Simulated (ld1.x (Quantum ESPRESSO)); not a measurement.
**A TM potential for bismuth, from input to tests**

Do these settings give a usable potential? It is generated, then checked for transferability, scattering, ghosts and hardness.

Method: ld1.x (Quantum ESPRESSO) 7.5, LDA (PW92), scalar-relativistic.

## Step 1: The design

The settings as typed:

```
element                 : bismuth (Bi, Z = 83)
type                    : norm-conserving Troullier–Martins (Kleinman–Bylander form)
frozen core             : [Xe] 4f14 5d10
valence charge          : 5
reference configuration : 6s2 6p2.75 (charge +0.25)
partial waves           : 6s (bound): rc 1.65 bohr; 6p (bound): rc 1.75 bohr; 6d channel at 0.4 Ry: rc 1.80 bohr
local potential         : the d channel
core correction         : a·sin(br)/r model core inside 1.25 bohr
```

An earlier all-electron run gives the scale for the radii.

All-electron outer shells of the reference configuration (LDA (PW92), scalar-relativistic, ld1.x):

```
shell  level (eV)  outermost node (bohr)  outermost maximum (bohr)
   5d      -29.09                   0.51                      1.03
   6s      -16.57                   0.98                      1.86
   6p       -6.40                   1.14                      2.41
   6d       -0.15                   1.60                      6.81
```

## Step 2: Generation

File Bi.in:

```
 &input
   title='Bi', zed=83., rel=1, dft='PW', iswitch=3,
   config='[Xe] 4f14 5d10 6s2 6p2.75 6d-2',
   nld=3, rlderiv=1.95, eminld=-3.0, emaxld=5.0, deld=0.02
 /
 &inputp
   pseudotype=2, tm=.true., lloc=2,
   nlcc=.true., rcore=1.25,
   file_pseudopw='Bi.UPF', file_wfcaegen='ae.wfc', file_wfcncgen='nc.wfc', file_beta='beta', file_chi='chi'
 /
3
6S  1  0   2.00   0.00  1.65  1.65  0.0
6P  2  1   2.75   0.00  1.75  1.75  0.0
6D  3  2  -2.00   0.40  1.80  1.80  0.0
 &test
   configts(1)='6s2 6p2.75'
 /
```

The run is started by

```sh
$ ld1.x < Bi.in > Bi.out
```

Output in Bi.out (without the banner and most projector matrices):

```text
     Program LD1 v.7.5
     --------------------------- All-electron run ----------------------------

     Bi
     scalar relativistic calculation

     atomic number is 83.00
     dft =PW   lsd =0 sic =0 latt =0  beta=0.20 tr2=1.0E-14
     Exchange-correlation= PW
                           (   1   4   0   0   0   0   0)
     mesh =1283 r(mesh) = 100.09897 a.u. xmin = -7.00 dx = 0.01250
     1 Ry =  13.60569312 eV, c = 137.03599908

     n l     nl                  e(Ry)          e(Ha)          e(eV)
     1 0     1S 1( 2.00)     -6660.4440     -3330.2220    -90619.9574
     2 0     2S 1( 2.00)     -1196.9032      -598.4516    -16284.6974
     2 1     2P 1( 6.00)     -1024.0522      -512.0261    -13932.9405
     3 0     3S 1( 2.00)      -288.9979      -144.4990     -3932.0169
     3 1     3P 1( 6.00)      -239.6344      -119.8172     -3260.3925
     4 0     4S 1( 2.00)       -66.3833       -33.1917      -903.1909
     4 1     4P 1( 6.00)       -50.2092       -25.1046      -683.1313
     3 2     3D 1(10.00)      -190.0368       -95.0184     -2585.5817
     5 0     5S 1( 2.00)       -11.7549        -5.8775      -159.9339
     5 1     5P 1( 6.00)        -7.1930        -3.5965       -97.8656
     4 2     4D 1(10.00)       -31.7369       -15.8685      -431.8029
     4 3     4F 1(14.00)       -11.3815        -5.6908      -154.8536
     5 2     5D 1(10.00)        -2.1379        -1.0689       -29.0872
     6 0     6S 1( 2.00)        -1.2176        -0.6088       -16.5666
     6 1     6P 1( 2.75)        -0.4705        -0.2352        -6.4009

     final scf error:  3.1E-15 reached in  29 iterations

     Etot =  -43038.515214 Ry,  -21519.257607 Ha, -585568.830472 eV

     Ekin =   48824.620679 Ry,   24412.310340 Ha,  664292.805810 eV
     Encl = -107608.891270 Ry,  -53804.445635 Ha,-1464093.551929 eV
     Eh   =   16511.929329 Ry,    8255.964664 Ha,  224656.243314 eV
     Exc  =    -766.173952 Ry,    -383.086976 Ha,  -10424.327667 eV

     normalization and overlap integrals

     s(1S/1S) =  1.000000  <r> =   0.0158  <r2> =    0.0003  r(max) =   0.0096
     s(2S/2S) =  1.000000  <r> =   0.0665  <r2> =    0.0052  r(max) =   0.0561
     s(2P/2P) =  1.000000  <r> =   0.0606  <r2> =    0.0045  r(max) =   0.0471
     s(3S/3S) =  1.000000  <r> =   0.1717  <r2> =    0.0337  r(max) =   0.1582
     s(3P/3P) =  1.000000  <r> =   0.1738  <r2> =    0.0350  r(max) =   0.1582
     s(4S/4S) =  1.000000  <r> =   0.3773  <r2> =    0.1606  r(max) =   0.3565
     s(4P/4P) =  1.000000  <r> =   0.4029  <r2> =    0.1844  r(max) =   0.3748
     s(3D/3D) =  1.000000  <r> =   0.1575  <r2> =    0.0290  r(max) =   0.1295
     s(5S/5S) =  1.000000  <r> =   0.8299  <r2> =    0.7716  r(max) =   0.7739
     s(5P/5P) =  1.000000  <r> =   0.9475  <r2> =    1.0122  r(max) =   0.8553
     s(4D/4D) =  1.000000  <r> =   0.4227  <r2> =    0.2062  r(max) =   0.3795
     s(4F/4F) =  1.000000  <r> =   0.4411  <r2> =    0.2322  r(max) =   0.3434
     s(5D/5D) =  1.000000  <r> =   1.2353  <r2> =    1.7681  r(max) =   1.0316
     s(6S/6S) =  1.000000  <r> =   2.1549  <r2> =    5.2525  r(max) =   1.8564
     s(6P/6P) =  1.000000  <r> =   2.9665  <r2> =   10.1333  r(max) =   2.4137

     ------------------------ End of All-electron run ------------------------

     --------------------- Generating NC pseudopotential ---------------------

      Generating local pot.: lloc=2, matching radius rcloc =   1.8000

      Computing core charge for nlcc:

       r > 1.26 : true rho core
       r < 1.26 : rho core = a sin(br)/r    a=  18.82  b=   2.02

      Integrated core pseudo-charge :  17.61

      Wfc   6S  rcut= 1.659  Using Troullier-Martins method

      Wfc   6P  rcut= 1.744  Using Troullier-Martins method

     ------------------- End of pseudopotential generation -------------------

     [... the all-electron block is printed once more ...]


     Computing logarithmic derivative in   1.93950
     Computing logarithmic derivative in   1.93950
     Computing the partial wave expansion
     R is outside the sphere for l=    0 j= 0.00
     R is outside the sphere for l=    1 j= 0.00
       no projector for channel:   2

     ---------------------- Testing the pseudopotential ----------------------

     Bi
     scalar relativistic calculation

     atomic number is 83.00   valence charge is  5.00
     dft =PW   lsd =0 sic =0 latt =0  beta=0.20 tr2=1.0E-14
     mesh =1283 r(mesh) = 100.09897 xmin = -7.00 dx = 0.01250

     n l     nl             e AE (Ry)        e PS (Ry)    De AE-PS (Ry)
     1 0     6S   1( 2.00)       -1.21762       -1.21762        0.00000
     2 1     6P   1( 2.75)       -0.47046       -0.47045       -0.00001

     eps = 4.0E-17  iter =  4

     Etot =  -43038.515214 Ry,  -21519.257607 Ha, -585568.830472 eV
     Etotps =   -39.586975 Ry,     -19.793487 Ha,    -538.608229 eV

     Ekin =       3.441942 Ry,       1.720971 Ha,      46.830008 eV
     Encl =      53.011845 Ry,      26.505923 Ha,     721.262898 eV
     Ehrt =       7.773734 Ry,       3.886867 Ha,     105.767043 eV
     Ecxc =     -32.125824 Ry,     -16.062912 Ha,    -437.094103 eV
     (Ecc =     -28.483979 Ry,     -14.241990 Ha,    -387.544281 eV)
     Epseu=     -71.688672 Ry,     -35.844336 Ha,    -975.374075 eV

     ---------------------- End of pseudopotential test ----------------------
```

Run time: 1.6 s. Hardware: 1 thread of Neoverse-V2, shared host. This counts the later configuration tests of the new file too.

Partial waves on a coarse radial grid (AE all-electron, PS pseudo):

| r (bohr) | 6p AE | 6p PS | 6s AE | 6s PS |
| --- | --- | --- | --- | --- |
| 0.090 | -0.0786 | 0.0092 | -0.0927 | 0.0239 |
| 0.180 | -0.0417 | 0.0348 | -0.0450 | 0.0478 |
| 0.270 | 0.1623 | 0.0714 | 0.2498 | 0.0718 |
| 0.360 | 0.1631 | 0.1114 | 0.1853 | 0.0961 |
| 0.450 | 0.0242 | 0.1470 | -0.0654 | 0.1209 |
| 0.540 | -0.1335 | 0.1727 | -0.2877 | 0.1464 |
| 0.630 | -0.2455 | 0.1866 | -0.3955 | 0.1733 |
| 0.720 | -0.2943 | 0.1905 | -0.3872 | 0.2026 |
| 0.810 | -0.2862 | 0.1884 | -0.2937 | 0.2355 |
| 0.900 | -0.2360 | 0.1850 | -0.1509 | 0.2737 |
| 0.990 | -0.1586 | 0.1844 | 0.0119 | 0.3189 |
| 1.080 | -0.0670 | 0.1898 | 0.1743 | 0.3726 |
| 1.170 | 0.0296 | 0.2040 | 0.3235 | 0.4351 |
| 1.260 | 0.1247 | 0.2291 | 0.4529 | 0.5051 |
| 1.350 | 0.2143 | 0.2666 | 0.5597 | 0.5783 |
| 1.440 | 0.2958 | 0.3157 | 0.6441 | 0.6483 |
| 1.530 | 0.3682 | 0.3730 | 0.7073 | 0.7077 |
| 1.620 | 0.4311 | 0.4316 | 0.7516 | 0.7516 |
| 1.710 | 0.4846 | 0.4846 | 0.7792 | 0.7792 |
| 1.800 | 0.5291 | 0.5291 | 0.7929 | 0.7929 |
| 1.890 | 0.5653 | 0.5653 | 0.7949 | 0.7949 |
| 1.980 | 0.5940 | 0.5940 | 0.7875 | 0.7875 |
| 2.070 | 0.6158 | 0.6158 | 0.7725 | 0.7725 |
| 2.160 | 0.6316 | 0.6316 | 0.7517 | 0.7517 |
| 2.250 | 0.6420 | 0.6420 | 0.7264 | 0.7264 |
| 2.340 | 0.6477 | 0.6477 | 0.6978 | 0.6978 |

(Continued in part 2 of 2.)
